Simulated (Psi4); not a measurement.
# C2F5 (pentafluoroethyl): a chain of runs, part 2 of 3

Psi4 1.11. Earlier steps stand in the parts before.

## Step 4: The singlet cation: a structure relaxation at MP2/def2-SVPD (density fitting, density fitting for correlation) (run 3)

File input.in:

```
memory 1600 mb

molecule geom {
  1 1
  F      1.567812    -0.821222     0.538779
  C      0.319248    -0.440714     0.750598
  F     -0.474614    -1.459987     1.032447
  C     -0.228320     0.474313    -0.330847
  F      0.576645     1.528998    -0.483009
  F     -1.449923     0.895198     0.006841
  F     -0.311848    -0.168780    -1.508495
  units angstrom
  symmetry c1
}

set {
  basis def2-SVPD
  geom_maxiter 50
  num_frozen_docc 7
}

opt("mp2")
```

The run is started by

```sh
$ psi4 input.in input.out -n 1
```

input.out:

```text
Psi4 1.11 release

gradient() will perform analytic gradient computation.
    SCF Algorithm Type (re)set to DF.

   => Loading Basis Set <=

    Name: DEF2-SVPD
    Role: ORBITAL
    Keyword: BASIS

         ---------------------------------------------------------
                                   SCF
                              RHF Reference
                        1 Threads,   1525 MiB Core
         ---------------------------------------------------------

  ==> Geometry <==

    Molecular point group: c1
    Full point group: C1

    Geometry (in Angstrom), charge = 1, multiplicity = 1:

       Center              X                  Y                   Z               Mass
    ------------   -----------------  -----------------  -----------------  -----------------
         F            1.573319505705    -0.820492221517     0.562458158548    18.998403162730
         C            0.324755505705    -0.439984221517     0.774277158548    12.000000000000
         F           -0.469106494295    -1.459257221517     1.056126158548    18.998403162730
         C           -0.222812494295     0.475042778483    -0.307167841452    12.000000000000
         F            0.582152505705     1.529727778483    -0.459329841452    18.998403162730
         F           -1.444415494295     0.895927778483     0.030520158548    18.998403162730
         F           -0.306340494295    -0.168050221517    -1.484815841452    18.998403162730

  Running in c1 symmetry.

  Rotational constants: A =      0.12422  B =      0.08029  C =      0.06582 [cm^-1]
  Rotational constants: A =   3723.99932  B =   2406.99761  C =   1973.33583 [MHz]
  Nuclear repulsion =  344.643801210810466

  Charge       = 1
  Multiplicity = 1
  Electrons    = 56
  Nalpha       = 28
  Nbeta        = 28

  ==> Algorithm <==

  SCF Algorithm Type is DF.
  DIIS enabled.
  MOM disabled.
  Fractional occupation disabled.
  Guess Type is SAD.
  Energy threshold   = 1.00e-10
  Density threshold  = 1.00e-10
  Integral threshold = 1.00e-12

  ==> Primary Basis <==

  Basis Set: DEF2-SVPD
    Blend: DEF2-SVPD
    Number of shells: 61
    Number of basis functions: 155
    Number of Cartesian functions: 169
    Spherical Harmonics?: true
    Max angular momentum: 2

   => Loading Basis Set <=

    Name: (DEF2-SVPD AUX)
    Role: JKFIT
    Keyword: DF_BASIS_SCF

  ==> Integral Setup <==

  DFHelper Memory: AOs need 0.102 GiB; user supplied 1.118 GiB.
  SCF_SUBTYPE=INCORE selected. In-core MEM_DF algorithm will be used.
  Using in-core AOs.

  ==> MemDFJK: Density-Fitted J/K Matrices <==

    J tasked:                   Yes
    K tasked:                   Yes
    wK tasked:                   No
    Memory [MiB]:              1144
    Algorithm:                 Core
    Schwarz Cutoff:           1E-12
    Mask sparsity (%):       1.0572
    Fitting Condition:        1E-10

   => Auxiliary Basis Set <=

  Basis Set: (DEF2-SVPD AUX)
    Blend: DEF2-UNIVERSAL-JKFIT
    Number of shells: 175
    Number of basis functions: 535
    Number of Cartesian functions: 643
    Spherical Harmonics?: true
    Max angular momentum: 4

  Minimum eigenvalue in the overlap matrix is 3.3824108157E-04.
  Reciprocal condition number of the overlap matrix is 3.5419467048E-05.
    Using symmetric orthogonalization.

  ==> Pre-Iterations <==

  SCF Guess: Superposition of Atomic Densities via on-the-fly atomic UHF (no occupation information).

   -------------------------
    Irrep   Nso     Nmo
   -------------------------
     A        155     155
   -------------------------
    Total     155     155
   -------------------------

  ==> Iterations <==

                           Total Energy        Delta E     RMS |[F,P]|

   @DF-RHF iter SAD:  -571.81428070385880   -5.71814e+02   0.00000e+00
   @DF-RHF iter   1:  -571.75374986769555    6.05308e-02   5.14029e-03 DIIS/ADIIS
   @DF-RHF iter   2:  -571.92669931440150   -1.72949e-01   3.54964e-03 DIIS/ADIIS
   @DF-RHF iter   3:  -572.02796916452871   -1.01270e-01   5.52325e-04 DIIS/ADIIS
   @DF-RHF iter   4:  -572.03133550380528   -3.36634e-03   1.61135e-04 DIIS/ADIIS
   @DF-RHF iter   5:  -572.03193858840871   -6.03085e-04   6.26341e-05 DIIS
   @DF-RHF iter   6:  -572.03201235078484   -7.37624e-05   2.09183e-05 DIIS
   @DF-RHF iter   7:  -572.03202626519339   -1.39144e-05   4.74002e-06 DIIS
   @DF-RHF iter   8:  -572.03202714968381   -8.84490e-07   1.50319e-06 DIIS
   @DF-RHF iter   9:  -572.03202724331277   -9.36290e-08   4.85575e-07 DIIS
   @DF-RHF iter  10:  -572.03202725407277   -1.07600e-08   1.85285e-07 DIIS
   @DF-RHF iter  11:  -572.03202725549875   -1.42597e-09   7.59222e-08 DIIS
   @DF-RHF iter  12:  -572.03202725573829   -2.39538e-10   3.67083e-08 DIIS
   @DF-RHF iter  13:  -572.03202725579297   -5.46834e-11   1.22189e-08 DIIS
   @DF-RHF iter  14:  -572.03202725580081   -7.84439e-12   5.29786e-09 DIIS
   @DF-RHF iter  15:  -572.03202725580093   -1.13687e-13   1.93111e-09 DIIS
   @DF-RHF iter  16:  -572.03202725580081    1.13687e-13   5.42346e-10 DIIS
   @DF-RHF iter  17:  -572.03202725580127   -4.54747e-13   2.30214e-10 DIIS
   @DF-RHF iter  18:  -572.03202725580184   -5.68434e-13   7.27654e-11 DIIS
  Energy and wave function converged.

  ==> Post-Iterations <==

    Orbital Energies [Eh]
    ---------------------

    Doubly Occupied:

       1A    -26.724774     2A    -26.724719     3A    -26.613330
       4A    -26.598619     5A    -26.598567     6A    -11.915042
       7A    -11.836234     8A     -2.044085     9A     -1.975033
[... 5 lines of this table left out ...]
      25A     -0.922034    26A     -0.919564    27A     -0.903505
      28A     -0.899021

    Virtual:

[... 20 lines left out ...]
    Total Energy =                       -572.0320272558018360
[... 114 lines left out ...]
             Iter  Converged  Remaining    Residual
[... 39 lines left out ...]
	 Correlation Energy        =      -1.2251278393983376 [Eh]
[... 62 lines left out ...]
	                                 ==> Convergence Check <==
[... 131 lines left out ...]
   @DF-RHF iter   1:  -572.08683273942131    1.35438e-01   4.33326e-04 DIIS/ADIIS
[... 5 lines left out ...]
   @DF-RHF iter   7:  -572.09077657679222   -3.98505e-08   5.45190e-07 DIIS
[... 5 lines left out ...]
   @DF-RHF iter  13:  -572.09077658248827   -7.95808e-13   5.57809e-10 DIIS
[... 16 lines left out ...]
    Nuclear Repulsion Energy =            346.6974513223223084
[... 19 lines left out ...]
 Dipole Z            :          0.8304864            0.1757992            1.0062856
[... 63 lines left out ...]
	 Same-Spin Energy          =      -0.3387335518407706 [Eh]
[... 10 lines left out ...]
	 SCS Correlation Energy    =      -1.1579668969040611 [Eh]
[... 151 lines left out ...]
                           Total Energy        Delta E     RMS |[F,P]|
[... 6 lines left out ...]
   @DF-RHF iter   5:  -572.11046319442357   -3.29347e-06   4.27887e-06 DIIS
[... 5 lines left out ...]
   @DF-RHF iter  11:  -572.11046401323324   -3.97904e-12   3.32127e-09 DIIS
[... 13 lines left out ...]
  @DF-RHF Final Energy:  -572.11046401323370
[... 22 lines left out ...]
 Dipole Y            :         -0.7674585           -0.0529828           -0.8204414
[... 62 lines left out ...]
	 Singles Energy            =      -0.0000000000000000 [Eh]
[... 10 lines left out ...]
	 SCS Opposite-Spin Energy  =      -1.0378386854114676 [Eh]
[... 63 lines left out ...]
	  Convergence Criteria     1.00e-06 *    3.00e-04 *             o    1.20e-03 *             o
[... 83 lines left out ...]
   @DF-RHF iter   4:  -572.10979368979577   -8.56233e-06   6.50458e-06 DIIS
[... 5 lines left out ...]
   @DF-RHF iter  10:  -572.10979566025765   -1.86446e-11   7.24661e-09 DIIS
[... 8 lines left out ...]
    Final Occupation by Irrep:
[... 27 lines left out ...]
 Dipole X            :          0.4290908            0.0457035            0.4747944
[... 62 lines left out ...]
	 Reference Energy          =    -572.1097956602583281 [Eh]
[... 10 lines left out ...]
	 SCS Same-Spin Energy      =      -0.1123745614242270 [Eh]
[... 62 lines left out ...]
	   Step    Total Energy     Delta E     Max Force     RMS Force      Max Disp      RMS Disp
[... 95 lines left out ...]
   @DF-RHF iter   3:  -572.11069697846699   -3.30125e-06   6.51045e-06 DIIS
[... 5 lines left out ...]
   @DF-RHF iter   9:  -572.11069803651139   -2.51248e-11   8.73817e-09 DIIS
[... 8 lines left out ...]
    Final Occupation by Irrep:
[... 27 lines left out ...]
 Dipole X            :          0.4251329            0.0442944            0.4694273
[... 62 lines left out ...]
	 Reference Energy          =    -572.1106980365146910 [Eh]
[... 10 lines left out ...]
	 SCS Same-Spin Energy      =      -0.1123064076966373 [Eh]
[... 62 lines left out ...]
	   Step    Total Energy     Delta E     Max Force     RMS Force      Max Disp      RMS Disp
[... 84 lines left out ...]
   @DF-RHF iter   3:  -572.11051988767611   -4.62722e-07   2.40102e-06 DIIS
[... 5 lines left out ...]
   @DF-RHF iter   9:  -572.11052005017905   -1.47793e-12   3.18018e-09 DIIS
[... 13 lines left out ...]
  @DF-RHF Final Energy:  -572.11052005018098
[... 22 lines left out ...]
 Dipole Y            :         -0.7857224           -0.0708247           -0.8565471
[... 62 lines left out ...]
	 Singles Energy            =      -0.0000000000000000 [Eh]
[... 10 lines left out ...]
	 SCS Opposite-Spin Energy  =      -1.0386404547955388 [Eh]
[... 63 lines left out ...]
	  Convergence Criteria     1.00e-06 *    3.00e-04 *             o    1.20e-03 *             o
[... 94 lines left out ...]
   @DF-RHF iter   4:  -572.11063080240933   -1.92597e-07   6.61590e-07 DIIS
[... 5 lines left out ...]
   @DF-RHF iter  10:  -572.11063082479632   -7.95808e-13   8.32258e-10 DIIS
[... 37 lines left out ...]
    Nuclear Repulsion Energy =            348.0995987185857530
[... 19 lines left out ...]
 Dipole Z            :          0.7376556            0.0903185            0.8279741
[... 27 lines left out ...]
  Nuclear repulsion =  348.099598718585753
  Reference energy  = -572.110630824794953

  => Iterations <=

             Iter  Converged  Remaining    Residual
  CGR           1          0          1   1.498E-01
  CGR           2          0          1   3.280E-02
  CGR           3          0          1   1.032E-02
  CGR           4          0          1   2.711E-03
  CGR           5          0          1   9.175E-04
  CGR           6          0          1   2.120E-04
  CGR           7          0          1   4.252E-05
  CGR           8          0          1   1.190E-05
  CGR           9          0          1   5.111E-06
  CGR          10          0          1   1.863E-06
  CGR          11          1          0   4.636E-07

    CGRSolver converged.

   => Auxiliary Basis Set <=

  Basis Set: (DEF2-SVPD AUX)
    Blend: DEF2-UNIVERSAL-JKFIT
    Number of shells: 175
    Number of basis functions: 535
    Number of Cartesian functions: 643
    Spherical Harmonics?: true
    Max angular momentum: 4

	-----------------------------------------------------------
	 ==================> DF-MP2 Energies <====================
	-----------------------------------------------------------
	 Reference Energy          =    -572.1106308247949528 [Eh]
	 Singles Energy            =      -0.0000000000000000 [Eh]
	 Same-Spin Energy          =      -0.3369341528536386 [Eh]
	 Opposite-Spin Energy      =      -0.8654571323096920 [Eh]
	 Correlation Energy        =      -1.2023912851633307 [Eh]
	 Total Energy              =    -573.3130221099582968 [Eh]
	-----------------------------------------------------------
	 ================> DF-SCS-MP2 Energies <==================
	-----------------------------------------------------------
	 SCS Same-Spin Scale       =       0.3333333333333333 [-]
	 SCS Opposite-Spin Scale   =       1.2000000000000000 [-]
	 SCS Same-Spin Energy      =      -0.1123113842845462 [Eh]
	 SCS Opposite-Spin Energy  =      -1.0385485587716303 [Eh]
	 SCS Correlation Energy    =      -1.1508599430561766 [Eh]
	 SCS Total Energy          =    -573.2614907678511145 [Eh]
	-----------------------------------------------------------

  -Total Gradient:
     Atom            X                  Y                   Z
    ------   -----------------  -----------------  -----------------
       1        0.000071201037    -0.000014789299    -0.000001485884
       2       -0.000098139357     0.000198552580    -0.000149155878
       3       -0.000044587945    -0.000050999017     0.000026496585
       4       -0.000029587181     0.000217607763     0.000159177854
       5       -0.000023222193    -0.000139883661     0.000028048783
       6        0.000104352502    -0.000099988025    -0.000002789679
       7        0.000019983133    -0.000110500339    -0.000060291785

	total time  =          8 seconds =       0.13 minutes

    			-----------------------------------------

    			 OPTKING 3.0: for geometry optimizations

    			        with contributions from

    			-----------------------------------------

	                            ===> Fragment 1 <==

	 Z (Atomic Numbers)          Masses                          Geom
	       9.000000            18.998403          2.92346481 -1.45854596  1.29399305
	       6.000000            12.000000          0.61848336 -1.16686211  1.04898514
	       9.000000            18.998403         -0.80335215 -2.62410003  2.19479884
	       6.000000            12.000000         -0.47741118  0.93716862 -0.76254322
	       9.000000            18.998403          1.13864356  2.80872171 -0.80696621
	       9.000000            18.998403         -2.68776513  1.61202767  0.11792165
	       9.000000            18.998403         -0.66009680 -0.19302163 -2.98067323

	 - Coordinate -           - BOHR/RAD -       - ANG/DEG -
	 R(1,2)           =         2.336247           1.236288
	 R(2,3)           =         2.336246           1.236288
	 R(2,4)           =         2.984889           1.579535
[... 17 lines of this table left out ...]
	 D(3,2,4,7)       =        -1.549052         -88.754150

	        --- Internal Coordinate Step in ANG or DEG, aJ/ANG or AJ/DEG ---
	-------------------------------------------------------------------------------
	           Coordinate      Previous         Force          Change          New
	           ----------      --------        ------          ------        ------
	               R(1,2)       1.23629       -0.00059       -0.00010       1.23619
	               R(2,3)       1.23629       -0.00059       -0.00010       1.23619
	               R(2,4)       1.57954        0.00161        0.00049       1.58002
[... 17 lines of this table left out ...]
	           D(3,2,4,7)     -88.75415       -0.00000       -0.02087     -88.77502
	-------------------------------------------------------------------------------

	                                 ==> Convergence Check <==

	Measures of convergence in internal coordinates in au.

	Criteria marked as inactive (o), active & met (*), and active & unmet ( ).

	----------------------------------------------------------------------------------------------
	   Step    Total Energy     Delta E     Max Force     RMS Force      Max Disp      RMS Disp
	----------------------------------------------------------------------------------------------
	  Convergence Criteria     1.00e-06 *    3.00e-04 *             o    1.20e-03 *             o
	----------------------------------------------------------------------------------------------
	     7    -573.31302211   -6.34e-06      1.95e-04 *    8.40e-05 o    9.76e-04 *    4.55e-04 o  ~
	----------------------------------------------------------------------------------------------

Next Geometry in Ang
	Fragment 1 (Ang)

	    F   1.5471088577  -0.7719877255   0.6852726615
	    C   0.3274676129  -0.6179443542   0.5552401932
	    F  -0.4248689251  -1.3887193626   1.1619181186
	    C  -0.2526293637   0.4956383180  -0.4038718414
	    F   0.6023551817   1.4864099693  -0.4271428704
	    F  -1.4222674459   0.8532172366   0.0622319892
	    F  -0.3496664442  -0.1013886779  -1.5778115721

    Final optimized geometry and variables:
    Molecular point group: c1
    Full point group: C1

    Geometry (in Angstrom), charge = 1, multiplicity = 1:

    F            1.547030951906    -0.771829280871     0.684751634667
    C            0.327287299712    -0.617476837438     0.555099032800
    F           -0.425115649411    -1.388613934136     1.161437526887
    C           -0.252635115139     0.495928276641    -0.403520493449
    F            0.602544222464     1.486311519599    -0.427028129219
    F           -1.422304052383     0.853048307213     0.062401450203
    F           -0.349308183633    -0.102142647327    -1.577304343401

    Psi4 run time: 0:01:17.36

[set-up sections that repeat, and orbital energies of the middle runs, are left out above]
```

On the terminal:

```text
Optimizer: Optimization complete!
```

Run time: 79 s. Hardware: 1 thread of Intel Xeon Platinum 8259CL at 2.50GHz (Skylake/Cascade Lake), shared host; peak memory 0.45 GiB.

Step by step:

```
step  energy from the first frame kept (eV)  largest force (eV/Å)
   0                                 0.0000                8.9507
   1                                -1.1765                4.4425
   2                                -1.4965                0.6011
   3                                -1.5173                0.2558
   4                                -1.5196                0.1465
   5                                -1.5200                0.1020
   6                                -1.5202                0.0140
```

After the run. Bond lengths: F1–C2 1.236 Å, C2–F3 1.236 Å, C2–C4 1.580 Å, C4–F5 1.309 Å, C4–F6 1.309 Å, C4–F7 1.321 Å. Angles: F1–C2–F3 118.1°, F1–C2–C4 120.9°, F3–C2–C4 120.9°, C2–C4–F5 107.7°, C2–C4–F6 107.7°, C2–C4–F7 104.3°, F5–C4–F6 112.6°, F5–C4–F7 112.0°, F6–C4–F7 112.0°.

## Step 5: The singlet anion: the energy at MP2/def2-SVPD (density fitting, density fitting for correlation) (run 4)

File c2f5.dat:

```
memory 1600 MB

molecule system {
  -1 1
  F      1.567812    -0.821222     0.538779
  C      0.319248    -0.440714     0.750598
  F     -0.474614    -1.459987     1.032447
  C     -0.228320     0.474313    -0.330847
  F      0.576645     1.528998    -0.483009
  F     -1.449923     0.895198     0.006841
  F     -0.311848    -0.168780    -1.508495
  symmetry c1
}

set globals {
  basis def2-SVPD
  num_frozen_docc 7
}

result, w = energy('mp2', return_wfn=True)
```

The run is started by

```sh
$ psi4 -i c2f5.dat -o c2f5.out -n 1
```

c2f5.out (excerpt; [...] marks lines left out):

```text
[...]
  Running in c1 symmetry.
[...]
  Nuclear repulsion =  344.643801210810466
[...]
  Multiplicity = 1
[...]
  Nalpha       = 29
  Nbeta        = 29
[...]
    Number of basis functions: 155
[...]
   @DF-RHF iter   1:  -572.30907179840767   -4.94791e-01   3.66459e-03 ADIIS/DIIS
[...]
   @DF-RHF iter  12:  -572.43704931295804   -1.15961e-11   9.00095e-09 DIIS
[...]
  @DF-RHF Final Energy:  -572.43704931295804
   => Energetics <=
    Nuclear Repulsion Energy =            344.6438012108104658
    One-Electron Energy =               -1496.0115639350017318
    Two-Electron Energy =                 578.9307134112333415
    Total Energy =                       -572.4370493129580382
[...]
```

Run time: 5.4 s. Hardware: 1 thread of Intel Xeon Platinum 8259CL at 2.50GHz (Skylake/Cascade Lake), shared host; peak memory 0.3 GiB.

[end of part 2 of 3]
